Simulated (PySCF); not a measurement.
# C₄H₁₂OP₂: magnetic properties

Aim: compute the magnetic properties of C₄H₁₂OP₂ (`CC[P@@H](=O)CCP`).

Programs: PySCF 2.14.0, with routines of our own; each step states its level. All values are computed. Atoms count from 0.

## Step 1: The system as given

19 atoms, charge 0, multiplicity 1; geometry from: GFN2-xTB.

## Step 2: Magnetic properties: GIAO wB97X-D/pcSseg-1

Job settings and geometry (Å):

```
{"job": {"kind": "mag", "xc": "wB97X-D", "basis": "pcSseg-1", "isotopologues": 2}, "charge": 0, "multiplicity": 1}
C     -2.346170     0.480301    -1.205946
C     -2.079373     0.475814     0.289757
P     -0.304533     0.547435     0.742174
O     -0.074622     0.612335     2.185143
C      0.493952    -0.894827    -0.066143
C      1.905314    -0.994448     0.490427
P      2.753802     0.639566     0.247149
H     -1.970836    -0.428624    -1.669890
H     -1.859757     1.333168    -1.674934
H     -3.414707     0.545109    -1.400061
H     -2.494285    -0.415435     0.770950
H     -2.536484     1.343846     0.776000
H      0.146038     1.653182     0.022123
H      0.502392    -0.768918    -1.150378
H     -0.093525    -1.785475     0.183993
H      2.470118    -1.810902     0.032106
H      1.848596    -1.163736     1.570293
H      3.024757     0.448773    -1.110554
H      4.019520     0.192087     0.619550
```

Method: GIAO wB97X-D/pcSseg-1 magnetisability, rotational g tensor and spin-rotation constants, non-relativistic, gas phase.

Command:

```console
OMP_NUM_THREADS=1 python excited_run.py task.json out
```

The driver reads the jobs from task.json and runs them one after another.

Log:

```text
coarse grid: 16120 points
cycle   1  E = -917.2024611549  dE =  1.085e+00  |g| = 9.436e-01  |ddm| = 3.802e+00
cycle   2  E = -916.9724055991  dE =  2.301e-01  |g| = 1.479e+00  |ddm| = 2.613e+00
cycle   3  E = -917.3821722259  dE = -4.098e-01  |g| = 7.967e-02  |ddm| = 1.749e+00
cycle   4  E = -917.3834941959  dE = -1.322e-03  |g| = 3.953e-02  |ddm| = 1.120e-01
cycle   5  E = -917.3838854997  dE = -3.913e-04  |g| = 4.736e-03  |ddm| = 3.529e-02
cycle   6  E = -917.3838939916  dE = -8.492e-06  |g| = 1.602e-03  |ddm| = 1.005e-02
final grid: 144360 points
cycle   7  E = -917.4427208845  dE = -2.311e-04  |g| = 4.416e-03  |ddm| = 4.046e-02
cycle   8  E = -917.4427234598  dE = -2.575e-06  |g| = 4.125e-03  |ddm| = 9.760e-03
cycle   9  E = -917.4427266181  dE = -3.158e-06  |g| = 1.084e-03  |ddm| = 4.164e-03
cycle  10  E = -917.4427268370  dE = -2.188e-07  |g| = 3.939e-04  |ddm| = 1.515e-03
cycle  11  E = -917.4427268742  dE = -3.724e-08  |g| = 8.357e-05  |ddm| = 5.045e-04
cycle  12  E = -917.4427268765  dE = -2.250e-09  |g| = 1.638e-05  |ddm| = 1.722e-04
cycle  13  E = -917.4427268766  dE = -1.378e-10  |g| = 7.035e-06  |ddm| = 5.631e-05
converged SCF energy = -917.4427268766

Magnetisability tensor (1e-30 J/T^2)
    -1503.19      -41.57      -28.14
      -41.57    -1495.55       18.31
      -28.14       18.31    -1558.90
isotropic -1519.21   principal values   -1570.65  -1538.95  -1448.04
isotropic susceptibility -91.489 1e-6 cm^3/mol

Inertial axes            a          b          c
rot. const./GHz      3.0808     0.9843     0.8944
chi total           -90.593    -92.590    -91.285
chi diamagnetic    -527.294  -1358.883  -1479.223
chi paramagnetic    436.702   1266.293   1387.938
quadrupole/D A       10.014    -11.604      1.590
g nuclear            0.6010     0.5825     0.5765
g electronic        -0.6321    -0.5856    -0.5832
g total             -0.0310    -0.0031    -0.0066

Spin-rotation constants (kHz, H = +C I.J)
atom  isotope        aa         bb         cc
  2    31P        5.223      1.212      1.624
  6    31P        3.713      1.149      0.906
  7     1H       -0.296     -0.054     -0.058
  8     1H       -0.292     -0.108     -0.008
  9     1H        0.075     -0.113     -0.100
 10     1H       -0.256     -0.121      0.006
 11     1H       -0.195     -0.059     -0.063
 12     1H       -0.218     -0.084      0.059
 13     1H       -0.377      0.012     -0.091
 14     1H       -0.295     -0.115      0.012
 15     1H       -0.208     -0.047     -0.060
 16     1H       -0.310     -0.009     -0.069
 17     1H       -0.325      0.028     -0.099
 18     1H        0.089     -0.108     -0.087
  0    13C*       0.395      0.118      0.109
  1    13C*       0.449      0.150      0.148
  3    17O*      -0.232     -0.190     -0.046
  4    13C*       0.500      0.154      0.141
  5    13C*       0.411      0.121      0.118
* in the singly substituted isotopologue

Isotopologues: g along a, b, c
2H    at 7,8,9,10,11,12    -0.0265    -0.0027    -0.0059
13C   at 0                 -0.0307    -0.0031    -0.0066
```

Wall time 46 s (1 thread of Intel Xeon 6975P-C, shared host); peak memory 0.9 GiB.

Key values:

| quantity | value |
| --- | --- |
| magnetisability | -1519·10⁻³⁰ J/T² |
| molar susceptibility | -91.5·10⁻⁶ cm³/mol |
| rotational g (a, b, c) | -0.0310, -0.0031, -0.0066 |

Orbitals, density, ELF and potential are computed afterwards from the orbital file.

Frontier orbitals at wB97X-D/pcSseg-1, with the share of their density that lies nearest to each atom:

| orbital | energy (eV) | lies on |
| --- | --- | --- |
| HOMO | -9.06 | P6 47 %; O3 15 %; H15, H17, H18 about 6 % each |
| LUMO | 2.21 | P6 23 %; H18 15 %; H15, H17 about 10 % each |

ELF in a plane through or near 6 of the atoms.

Values, 10 rows by 14 columns:
```
0.00 0.00 0.00 0.00 0.00 0.00 0.00 0.00 0.00 0.00 0.00 0.00 0.00 0.00
0.00 0.00 0.00 0.00 0.00 0.00 0.00 0.00 0.00 0.00 0.00 0.00 0.00 0.00
0.00 0.00 0.00 0.00 0.01 0.00 0.29 0.33 0.01 0.02 0.00 0.00 0.00 0.00
0.00 0.00 0.00 0.04 0.99 0.73 0.07 0.18 0.05 0.97 0.35 0.00 0.00 0.00
0.00 0.00 0.00 0.04 0.88 0.77 0.40 0.35 0.25 0.96 0.22 0.00 0.00 0.00
0.00 0.00 0.00 0.19 0.89 0.63 0.56 0.41 0.02 0.34 0.44 0.84 0.01 0.00
0.00 0.00 0.00 0.02 0.32 0.05 0.99 0.89 0.30 1.00 0.39 0.83 0.01 0.00
0.00 0.00 0.00 0.00 0.00 0.00 0.67 0.13 0.07 0.88 0.05 0.01 0.00 0.00
0.00 0.00 0.00 0.00 0.00 0.00 0.00 0.00 0.00 0.00 0.00 0.00 0.00 0.00
0.00 0.00 0.00 0.00 0.00 0.00 0.00 0.00 0.00 0.00 0.00 0.00 0.00 0.00
```
The map spans 13.1 Å across and 9.6 Å up, centred on the molecule. Atoms in the plane (x, y in Å): C4 (-0.6, -0.2), C5 (-2.1, 0.1), H7 (2.1, -1.3), H10 (2.2, 1.2), H13 (-0.4, -1.2), H16 (-2.3, 1.2).

On the surface of density 0.002 e/bohr³ the electrostatic potential runs from -2.41 V near O3 to 1.12 V near H13.

## Step 3: Magnetic properties: GIAO HCTH407/MINI, grid 4

The job, as its differences from that of step 2:

```diff
@@ -1,2 +1,2 @@
-{"job": {"kind": "mag", "xc": "wB97X-D", "basis": "pcSseg-1", "isotopologues": 2}, "charge": 0, "multiplicity": 1}
+{"job": {"kind": "mag", "xc": "HCTH407", "basis": "MINI", "grid": 4, "scf": {"conv": 1e-08}}, "charge": 0, "multiplicity": 1}
 C     -2.346170     0.480301    -1.205946
```

Method: GIAO HCTH407/MINI magnetisability, rotational g tensor and spin-rotation constants, non-relativistic, gas phase.

Log:

```text
final grid: 389336 points
cycle   1  E = -911.8223324451  dE =  8.303e-01  |g| = 7.012e-01  |ddm| = 6.213e+00
cycle   2  E = -908.0998246519  dE =  3.723e+00  |g| = 3.599e+00  |ddm| = 8.742e+00
cycle   3  E = -911.9929204512  dE = -3.893e+00  |g| = 4.321e-01  |ddm| = 7.014e+00
cycle   4  E = -912.0427368886  dE = -4.982e-02  |g| = 2.081e-01  |ddm| = 7.603e-01
cycle   5  E = -912.0538317184  dE = -1.109e-02  |g| = 8.754e-02  |ddm| = 2.594e-01
cycle   6  E = -912.0562532951  dE = -2.422e-03  |g| = 1.663e-02  |ddm| = 1.842e-01
cycle   7  E = -912.0563592391  dE = -1.059e-04  |g| = 3.189e-03  |ddm| = 3.994e-02
cycle   8  E = -912.0563633359  dE = -4.097e-06  |g| = 3.499e-04  |ddm| = 8.468e-03
cycle   9  E = -912.0563633719  dE = -3.599e-08  |g| = 1.568e-04  |ddm| = 9.647e-04
cycle  10  E = -912.0563633799  dE = -8.007e-09  |g| = 3.382e-05  |ddm| = 3.594e-04
converged SCF energy = -912.0563633799

Magnetisability tensor (1e-30 J/T^2)
    -1749.76      -43.26      -15.79
      -43.26    -1716.47       24.33
      -15.79       24.33    -1687.38
isotropic -1717.87   principal values   -1779.47  -1716.07  -1658.07
isotropic susceptibility -103.452 1e-6 cm^3/mol

Inertial axes            a          b          c
rot. const./GHz      3.0808     0.9843     0.8944
chi total          -105.196   -100.727   -104.435
chi diamagnetic    -542.963  -1379.361  -1497.315
chi paramagnetic    437.767   1278.634   1392.880
quadrupole/D A        5.920     -7.530      1.611
g nuclear            0.6010     0.5825     0.5765
g electronic        -0.6336    -0.5913    -0.5852
g total             -0.0326    -0.0088    -0.0087

Spin-rotation constants (kHz, H = +C I.J)
atom  isotope        aa         bb         cc
  2    31P        2.319      0.175      0.836
  6    31P        2.048      0.611      0.363
  7     1H       -0.354     -0.072     -0.069
  8     1H       -0.351     -0.130     -0.017
  9     1H        0.035     -0.134     -0.116
 10     1H       -0.337     -0.133     -0.004
 11     1H       -0.282     -0.074     -0.070
 12     1H       -0.290     -0.091      0.021
 13     1H       -0.418     -0.005     -0.104
 14     1H       -0.336     -0.131     -0.009
 15     1H       -0.275     -0.064     -0.077
 16     1H       -0.393     -0.023     -0.090
 17     1H       -0.405      0.012     -0.119
 18     1H        0.021     -0.128     -0.112
  0    13C*       0.243      0.085      0.070
  1    13C*       0.274      0.105      0.076
  3    17O*       0.050     -0.390      0.017
  4    13C*       0.284      0.097      0.079
  5    13C*       0.289      0.073      0.075
* in the singly substituted isotopologue
```

Run time: 21 s. Hardware: 1 thread of Intel Xeon 6975P-C, shared host; peak memory 0.45 GiB.

In short:

| quantity | value |
| --- | --- |
| magnetisability | -1718·10⁻³⁰ J/T² |
| molar susceptibility | -103.5·10⁻⁶ cm³/mol |
| rotational g (a, b, c) | -0.0326, -0.0088, -0.0087 |

## Step 4: Magnetic properties: GIAO BLYP/6-31G

The job, as its differences from that of step 3:

```diff
@@ -1,2 +1,2 @@
-{"job": {"kind": "mag", "xc": "HCTH407", "basis": "MINI", "grid": 4, "scf": {"conv": 1e-08}}, "charge": 0, "multiplicity": 1}
+{"job": {"kind": "mag", "xc": "BLYP", "basis": "6-31G", "scf": {"guess": "random", "max_cycle": 96}}, "charge": 0, "multiplicity": 1}
 C     -2.346170     0.480301    -1.205946
```

Level: GIAO BLYP/6-31G magnetisability, rotational g tensor and spin-rotation constants, non-relativistic, gas phase.

Log:

```text
start from random orthonormal orbitals
final grid: 144360 points
cycle   1  E = -862.3059786250  dE = -3.791e+02  |g| = 7.081e+00  |ddm| = 2.388e+02
cycle   2  E = -738.8747975302  dE =  1.234e+02  |g| = 7.065e+00  |ddm| = 1.294e+02
cycle   3  E = -859.9912214286  dE = -1.211e+02  |g| = 6.623e+00  |ddm| = 1.352e+02
cycle   4  E = -892.0339994619  dE = -3.204e+01  |g| = 5.819e+00  |ddm| = 4.802e+01
cycle   5  E = -916.0723489906  dE = -2.404e+01  |g| = 1.894e+00  |ddm| = 1.918e+01
cycle   6  E = -885.6459448282  dE =  3.043e+01  |g| = 5.496e+00  |ddm| = 2.582e+01
cycle   7  E = -898.4170985259  dE = -1.277e+01  |g| = 5.152e+00  |ddm| = 2.118e+01
cycle   8  E = -899.3263531418  dE = -9.093e-01  |g| = 5.054e+00  |ddm| = 3.528e+00
cycle   9  E = -899.0538032724  dE =  2.725e-01  |g| = 5.077e+00  |ddm| = 1.095e+00
cycle  10  E = -903.6556346935  dE = -4.602e+00  |g| = 3.648e+00  |ddm| = 9.756e+00
cycle  11  E = -905.3703955147  dE = -1.715e+00  |g| = 4.427e+00  |ddm| = 3.096e+01
cycle  12  E = -916.9043791036  dE = -1.153e+01  |g| = 1.014e+00  |ddm| = 2.525e+01
cycle  13  E = -916.9836244209  dE = -7.925e-02  |g| = 9.871e-01  |ddm| = 2.914e+00
cycle  14  E = -917.1500426881  dE = -1.664e-01  |g| = 4.067e-01  |ddm| = 1.625e+00
cycle  15  E = -917.1891339360  dE = -3.909e-02  |g| = 1.751e-01  |ddm| = 4.912e-01
cycle  16  E = -917.1963842996  dE = -7.250e-03  |g| = 5.510e-02  |ddm| = 3.608e-01
cycle  17  E = -917.1972023119  dE = -8.180e-04  |g| = 1.754e-02  |ddm| = 9.669e-02
cycle  18  E = -917.1972837683  dE = -8.146e-05  |g| = 5.279e-03  |ddm| = 2.950e-02
cycle  19  E = -917.1972907952  dE = -7.027e-06  |g| = 2.020e-03  |ddm| = 9.570e-03
cycle  20  E = -917.1972918970  dE = -1.102e-06  |g| = 2.800e-04  |ddm| = 2.440e-03
cycle  21  E = -917.1972919185  dE = -2.144e-08  |g| = 8.290e-05  |ddm| = 5.696e-04
cycle  22  E = -917.1972919204  dE = -1.924e-09  |g| = 3.534e-05  |ddm| = 1.734e-04
cycle  23  E = -917.1972919206  dE = -2.324e-10  |g| = 2.185e-05  |ddm| = 7.461e-05
converged SCF energy = -917.1972919206

Magnetisability tensor (1e-30 J/T^2)
    -1541.14      -42.56      -13.78
      -42.56    -1551.75       17.03
      -13.78       17.03    -1549.24
isotropic -1547.37   principal values   -1589.71  -1557.48  -1494.94
isotropic susceptibility -93.185 1e-6 cm^3/mol

Inertial axes            a          b          c
rot. const./GHz      3.0808     0.9843     0.8944
chi total           -92.664    -92.511    -94.380
chi diamagnetic    -528.688  -1359.199  -1479.611
chi paramagnetic    436.024   1266.688   1385.231
quadrupole/D A       11.193    -12.254      1.061
g nuclear            0.6010     0.5825     0.5765
g electronic        -0.6311    -0.5857    -0.5820
g total             -0.0300    -0.0033    -0.0055

Spin-rotation constants (kHz, H = +C I.J)
atom  isotope        aa         bb         cc
  2    31P        4.705      1.014      1.488
  6    31P        3.414      1.058      0.840
  7     1H       -0.316     -0.059     -0.062
  8     1H       -0.314     -0.114     -0.011
  9     1H        0.062     -0.121     -0.107
 10     1H       -0.288     -0.127     -0.000
 11     1H       -0.230     -0.063     -0.069
 12     1H       -0.241     -0.081      0.035
 13     1H       -0.380      0.008     -0.096
 14     1H       -0.319     -0.121      0.002
 15     1H       -0.228     -0.051     -0.069
 16     1H       -0.327     -0.008     -0.076
 17     1H       -0.362      0.017     -0.105
 18     1H        0.058     -0.118     -0.098
  0    13C*       0.369      0.110      0.105
  1    13C*       0.411      0.147      0.145
  3    17O*      -0.175     -0.235     -0.024
  4    13C*       0.468      0.152      0.131
  5    13C*       0.399      0.125      0.108
* in the singly substituted isotopologue
```

Wall time 27 s (1 thread of Intel Xeon 6975P-C, shared host); peak memory 0.52 GiB.

Despite a poor start guess, the SCF converged in 23 cycles.

Key values:

| quantity | value |
| --- | --- |
| magnetisability | -1547·10⁻³⁰ J/T² |
| molar susceptibility | -93.2·10⁻⁶ cm³/mol |
| rotational g (a, b, c) | -0.0300, -0.0033, -0.0055 |

## Step 5: Magnetic properties side by side

| level | ξ (10⁻³⁰ J/T²) | g(a) | g(b) | gap (eV) | functions | time |
| --- | --- | --- | --- | --- | --- | --- |
| GIAO wB97X-D/pcSseg-1 | -1519 | -0.0310 | -0.0031 | 11.27 | 193 | 46 s |
| GIAO HCTH407/MINI, grid 4 | -1718 | -0.0326 | -0.0088 | 6.06 | 55 | 21 s |
| GIAO BLYP/6-31G | -1547 | -0.0300 | -0.0033 | 5.71 | 95 | 27 s |

## Step 6: Results

| quantity | value |
| --- | --- |
| magnetisability (step 2, GIAO wB97X-D/pcSseg-1) | -1519·10⁻³⁰ J/T² |
| molar susceptibility (step 2, GIAO wB97X-D/pcSseg-1) | -91.5·10⁻⁶ cm³/mol |
| rotational g (a, b, c) (step 2, GIAO wB97X-D/pcSseg-1) | -0.0310, -0.0031, -0.0066 |
| surface potential, least and greatest | -2.41 V and 1.12 V |
| magnetisability over the levels | -1547 to -1519·10⁻³⁰ J/T² |

What this shows: GIAO HCTH407/MINI, grid 4 has a minimal basis, so it is left out of the spread where two other levels stand. The magnetisability spreads by 1.8 % over 2 levels, from GIAO BLYP/6-31G (27 s) to GIAO wB97X-D/pcSseg-1 (46 s); the runs took 27 s to 46 s. Two levels can agree by chance, so this spread shows no convergence. Vibrational averaging and real surroundings are missing from these values.
